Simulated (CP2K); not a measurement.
# revPBE-D3(BJ)/TZV2P-MOLOPT-PBE-GTH (core potential) run of InSiH5 (SMILES [SiH3][InH2])

Aim: the energy change on altering one bond length of InSiH5 at revPBE-D3(BJ)/TZV2P-MOLOPT-PBE-GTH (core potential), from 2 runs. 

The calculation is run with CP2K 2026.2.

2 further runs of the same task are left out: 2 set aside as unsound or not needed.

## 1. Starting point

InSiH5 has 7 atoms, charge 0, and is taken as a singlet. SMILES: `[SiH3][InH2]`. Geometry: relaxed at PBE0-D4/def2-TZVP.

Bond lengths: Si1–In2 2.575 Å, Si1–H3 1.488 Å, Si1–H4 1.491 Å, Si1–H5 1.491 Å, In2–H6 1.729 Å, In2–H7 1.730 Å. Angles: Si1–In2–H6 122.1°, Si1–In2–H7 119.9°, In2–Si1–H3 113.2°, In2–Si1–H4 110.5°, In2–Si1–H5 110.1°, H6–In2–H7 118.0°, H3–Si1–H4 107.8°, H3–Si1–H5 107.7°, H4–Si1–H5 107.3°.

## 2. A single-point energy at revPBE-D3(BJ)/TZV2P-MOLOPT-PBE-GTH (core potential)

Contents of molecule.inp:

```
&global
  project molecule
  run_type ENERGY
  print_level MEDIUM
&end global

&force_eval
  method Quickstep
  &dft
    basis_set_file_name BASIS_MOLOPT_UZH
    potential_file_name POTENTIAL_UZH
    charge 0
    multiplicity 1
    &qs
      method GPW
      eps_default 1.0E-10
    &end qs
    &mgrid
      cutoff 400
      rel_cutoff 50
      ngrids 4
    &end mgrid
    &poisson
      periodic NONE
      poisson_solver MULTIPOLE
    &end poisson
    &scf
      scf_guess ATOMIC
      eps_scf 1.0E-06
      max_scf 100
      added_mos 10
      &diagonalization
        algorithm STANDARD
      &end diagonalization
      &mixing
        method BROYDEN_MIXING
        alpha 0.3
        nbuffer 8
      &end mixing
    &end scf
    &xc
      &xc_functional
        &pbe
          parametrization REVPBE
        &end pbe
      &end xc_functional
      &vdw_potential
        potential_type PAIR_POTENTIAL
        &pair_potential
          type DFTD3(BJ)
          parameter_file_name dftd3.dat
          reference_functional revPBE
          r_cutoff 15
        &end pair_potential
      &end vdw_potential
    &end xc
    &print
      &moments
        periodic F
        reference COM
        max_moment 1
      &end moments
      &mo ON
        energies T
        occupation_numbers T
        ndigits 6
        &each
          qs_scf 0
        &end each
        add_last NUMERIC
      &end mo
      &hirshfeld OFF
      &end hirshfeld
    &end print
  &end dft
  &subsys
    &cell
      abc [angstrom] 11.7 11.1 11
      periodic NONE
    &end cell
    &coord
      Si    -0.667100    -0.641500    -0.642100
      In     0.830800     0.837600     0.840500
      H     -2.119900    -0.371100    -0.463600
      H     -0.432000    -2.083300    -0.345900
      H     -0.338000    -0.425500    -2.080000
      H      0.179100     2.062100     1.872000
      H      2.547100     0.621800     0.819100
    &end coord
    &topology
      &center_coordinates
      &end center_coordinates
    &end topology
    &kind Si
      basis_set TZV2P-MOLOPT-PBE-GTH-q4
      potential GTH-PBE-q4
    &end kind
    &kind In
      basis_set TZV2P-MOLOPT-PBE-GTH-q13
      potential GTH-PBE-q13
    &end kind
    &kind H
      basis_set TZV2P-MOLOPT-PBE-GTH-q1
      potential GTH-PBE-q1
    &end kind
  &end subsys
&end force_eval
```

Launch:

```console
$ OMP_NUM_THREADS=1 cp2k.psmp molecule.inp > molecule.out
```

Log:

```text
CP2K| version string:                                       CP2K version 2026.2
 CP2K| Input file name                                              molecule.inp

 GLOBAL| Basis set file name                                    BASIS_MOLOPT_UZH
 GLOBAL| Potential file name                                       POTENTIAL_UZH
 GLOBAL| Coordinate file name                                      __STD_INPUT__
 GLOBAL| Method name                                                        CP2K
 GLOBAL| Project name                                                   molecule
 GLOBAL| Run type                                                         ENERGY
 GLOBAL| FFT library                                                       FFTW3
 GLOBAL| Diagonalization library                                       ScaLAPACK
 GLOBAL| Global print level                                               MEDIUM
 GLOBAL| Total number of message passing processes                             1
 GLOBAL| Number of threads for this process                                    1
 GLOBAL| CPU model name                                                  UNKNOWN

 CELL| Volume [angstrom^3]:                                          1428.570000
 CELL| Vector a [angstrom]:      11.700     0.000     0.000   |a| =    11.700000
 CELL| Vector b [angstrom]:       0.000    11.100     0.000   |b| =    11.100000
 CELL| Vector c [angstrom]:       0.000     0.000    11.000   |c| =    11.000000
 CELL| Angle (b,c), alpha [degree]:                                    90.000000
 CELL| Angle (a,c), beta  [degree]:                                    90.000000
 CELL| Angle (a,b), gamma [degree]:                                    90.000000
 CELL| Numerically orthorhombic:                                             YES
 CELL| Periodicity                                                          NONE

 GENERATE|  Preliminary Number of Bonds generated:                             0
 GENERATE|  Achieved consistency in connectivity generation.

 PW_GRID| Information for grid number                                          1
 PW_GRID| Cutoff [a.u.]                                                     23.3
 PW_GRID| spherical cutoff:                                                   NO
 PW_GRID|   Bounds   1              0      49                Points:          50
 PW_GRID|   Bounds   2              0      49                Points:          50
 PW_GRID|   Bounds   3              0      49                Points:          50
 PW_GRID| Volume element (a.u.^3)  0.7712E-01     Volume (a.u.^3)      9640.4683
 PW_GRID| Grid span                                                    HALFSPACE

 DFT| Spin restricted Kohn-Sham (RKS) calculation                            RKS
 DFT| Multiplicity                                                             1
 DFT| Number of spin states                                                    1
 DFT| Charge                                                                   0
 DFT| Self-interaction correction (SIC)                                       NO
 DFT| Cutoffs: density                                              1.000000E-10
 DFT|          gradient                                             1.000000E-10
 DFT|          tau                                                  1.000000E-10
 DFT|          cutoff_smoothing_range                               0.000000E+00
 DFT| XC density smoothing                                                  NONE
 DFT| XC derivatives                                                          PW

 FUNCTIONAL| PBE:

 vdW POTENTIAL|                                                   Pair Potential
 vdW POTENTIAL|          DFT-D3 (Version 3.1)
 vdW POTENTIAL|          Potential Form: S. Grimme et al, JCP 132: 154104 (2010)
 vdW POTENTIAL|          BJ Damping: S. Grimme et al, JCC 32: 1456 (2011)
 vdW POTENTIAL|          Cutoff Radius [Bohr]:                             28.35
 vdW POTENTIAL|          s6 Scaling Factor:                               1.0000
 vdW POTENTIAL|          a1 Damping Factor:                               0.5238
 vdW POTENTIAL|          s8 Scaling Factor:                               2.3550
 vdW POTENTIAL|          a2 Damping Factor:                               3.5016
 vdW POTENTIAL|          Cutoff for CN calculation:                   0.1000E-05

 QS| Method:                                                                 GPW
 QS| Density plane wave grid type                        NON-SPHERICAL FULLSPACE
 QS| Number of grid levels:                                                    4
 QS| Density cutoff [a.u.]:                                                200.0
 QS| Multi grid cutoff [a.u.]: 1) grid level                               200.0
 QS|                           2) grid level                                66.7
 QS|                           3) grid level                                22.2
 QS|                           4) grid level                                 7.4
 QS| Grid level progression factor:                                          3.0
 QS| Relative density cutoff [a.u.]:                                        25.0
 QS| Interaction thresholds: eps_pgf_orb:                                1.0E-05
 QS|                         eps_filter_matrix:                          0.0E+00
 QS|                         eps_core_charge:                            1.0E-12
 QS|                         eps_rho_gspace:                             1.0E-10
 QS|                         eps_rho_rspace:                             1.0E-10
 QS|                         eps_gvg_rspace:                             1.0E-05
 QS|                         eps_ppl:                                    1.0E-02
[... 142 lines left out ...]
  Step     Update method      Time    Convergence         Total energy    Change
[... 1 line left out ...]
  Decoupling Energy:                                               0.0000790104
[... 1 line left out ...]
  Decoupling Energy:                                               0.0000856043
[... 1 line left out ...]
  Decoupling Energy:                                               0.0000949061
[... 1 line left out ...]
  Decoupling Energy:                                               0.0000871011
[... 1 line left out ...]
  Decoupling Energy:                                               0.0000829013
[... 1 line left out ...]
  Decoupling Energy:                                               0.0000802347
[... 1 line left out ...]
  Decoupling Energy:                                               0.0000792954
[... 1 line left out ...]
  Decoupling Energy:                                               0.0000778850
[... 1 line left out ...]
  Decoupling Energy:                                               0.0000772522
[... 1 line left out ...]
  Decoupling Energy:                                               0.0000767894
[... 1 line left out ...]
  Decoupling Energy:                                               0.0000763616
[... 1 line left out ...]
  Decoupling Energy:                                               0.0000762246
[... 1 line left out ...]
  Decoupling Energy:                                               0.0000761193
[... 1 line left out ...]
  Decoupling Energy:                                               0.0000760874
[... 1 line left out ...]
  Decoupling Energy:                                               0.0000760823
[... 1 line left out ...]
  Decoupling Energy:                                               0.0000760814
[... 1 line left out ...]
  Decoupling Energy:                                               0.0000760829
[... 1 line left out ...]
  Decoupling Energy:                                               0.0000760849
[... 1 line left out ...]
  Decoupling Energy:                                               0.0000760849
[... 1 line left out ...]
  Decoupling Energy:                                               0.0000760843
[... 1 line left out ...]
  Decoupling Energy:                                               0.0000760839
[... 1 line left out ...]
  Decoupling Energy:                                               0.0000760838
[... 1 line left out ...]
  Decoupling Energy:                                               0.0000760837
[... 2 lines left out ...]
  *** SCF run converged in    23 steps ***

  Electronic density on regular grids:        -22.0000000000        0.0000000000
  Core density on regular grids:               21.9999999976       -0.0000000024
  Total charge density on r-space grids:       -0.0000000024
  Total charge density g-space grids:          -0.0000000024

  Overlap energy of the core charge distribution:               0.00000008881992
  Self energy of the core charge distribution:               -107.25217290877758
  Core Hamiltonian energy:                                     32.66495155370261
  Hartree energy:                                              21.78761731363707
  Exchange-correlation energy:                                -10.36049975219250
  Dispersion energy:                                           -0.00928953891975

  Total energy:                                               -63.16939324373023

 MO| EIGENVALUES AND OCCUPATION NUMBERS
 MO|
 MO|  Index      Eigenvalue [a.u.]        Eigenvalue [eV]             Occupation
 MO|      1              -0.704113             -19.159890               2.000000
 MO|      2              -0.698634             -19.010808               2.000000
 MO|      3              -0.697868             -18.989962               2.000000
[... 17 lines of this table left out ...]
 MO|     21               0.078261               2.129585               0.000000
 MO| Sum:                                                              22.000000
 MO| E(Fermi):           -0.232508 a.u.         -6.326860 eV
 MO| Band gap:            0.130496 a.u.          3.550963 eV

 !-----------------------------------------------------------------------------!
                     Mulliken Population Analysis

 #  Atom  Element  Kind  Atomic population                           Net charge
       1     Si       1          3.741468                              0.258532
       2     In       2         12.756772                              0.243228
       3     H        3          1.082971                             -0.082971
       4     H        3          1.082101                             -0.082101
       5     H        3          1.082051                             -0.082051
       6     H        3          1.126534                             -0.126534
       7     H        3          1.128103                             -0.128103
 # Total charge                             22.000000                  0.000000

 !-----------------------------------------------------------------------------!

 ELECTRIC/MAGNETIC MOMENTS
  Reference Point [Bohr]             11.62828323     11.50378294     11.58980407
  Charges
    Electronic=    -22.00000000    Core=    22.00000000    Total=     0.00000000
  Dipoles are based on the traditional operator.
  Dipole moment [Debye]
    X=  0.1086261E-01 Y=  0.6229293E-01 Z=  0.6315448E-01  Total=      0.0893694

 ENERGY| Total FORCE_EVAL ( QS ) energy [hartree]            -63.169393243730234

 MEMORY| Estimated peak process memory [MiB]                                1870

 -------------------------------------------------------------------------------
 ----                             MULTIGRID INFO                            ----
 -------------------------------------------------------------------------------
 count for grid        1:          20262          cutoff [a.u.]          200.00
 count for grid        2:          24033          cutoff [a.u.]           66.67
 count for grid        3:          16611          cutoff [a.u.]           22.22
 count for grid        4:           9937          cutoff [a.u.]            7.41
 total gridlevel count  :          70843

 -------------------------------------------------------------------------------
 -                                                                             -
 -                                T I M I N G                                  -
 -                                                                             -
 -------------------------------------------------------------------------------
 SUBROUTINE                       CALLS  ASD         SELF TIME        TOTAL TIME
                                MAXIMUM       AVERAGE  MAXIMUM  AVERAGE  MAXIMUM
 CP2K                                 1  1.0    0.125    0.125   48.601   48.601
 qs_energies                          1  2.0    0.000    0.000   47.869   47.869
 scf_env_do_scf                       1  3.0    0.000    0.000   47.223   47.223
 scf_env_do_scf_inner_loop           23  4.0    0.003    0.003   47.222   47.222
 qs_ks_update_qs_env                 23  5.0    0.000    0.000   34.742   34.742
 rebuild_ks_matrix                   23  6.0    0.000    0.000   34.740   34.740
 qs_ks_build_kohn_sham_matrix        23  7.0    0.004    0.004   34.740   34.740
 qs_vxc_create                       23  8.0    0.001    0.001   27.274   27.274
 xc_vxc_pw_create                    23  9.0    0.312    0.312   27.273   27.273
 fft_wrap_pw1pw2                    419 10.1    0.010    0.010   24.489   24.489
 fft_wrap_pw1pw2_200                278 11.4    2.772    2.772   23.851   23.851
 xc_rho_set_and_dset_create          23 10.0    0.262    0.262   17.001   17.001
 fft3d_s                            420 12.1   13.585   13.585   13.593   13.593
 xc_pw_derive                       138 11.0    0.002    0.002   13.423   13.423
 xc_functional_eval                  23 11.0    0.000    0.000   11.012   11.012
 -------------------------------------------------------------------------------

 -------------------------------------------------------------------------------
```

Run time: 49 s. Hardware: 1 thread of Arm Neoverse V2, shared host; peak memory 1.9 GiB.

(Continued in part 2 of 2.)
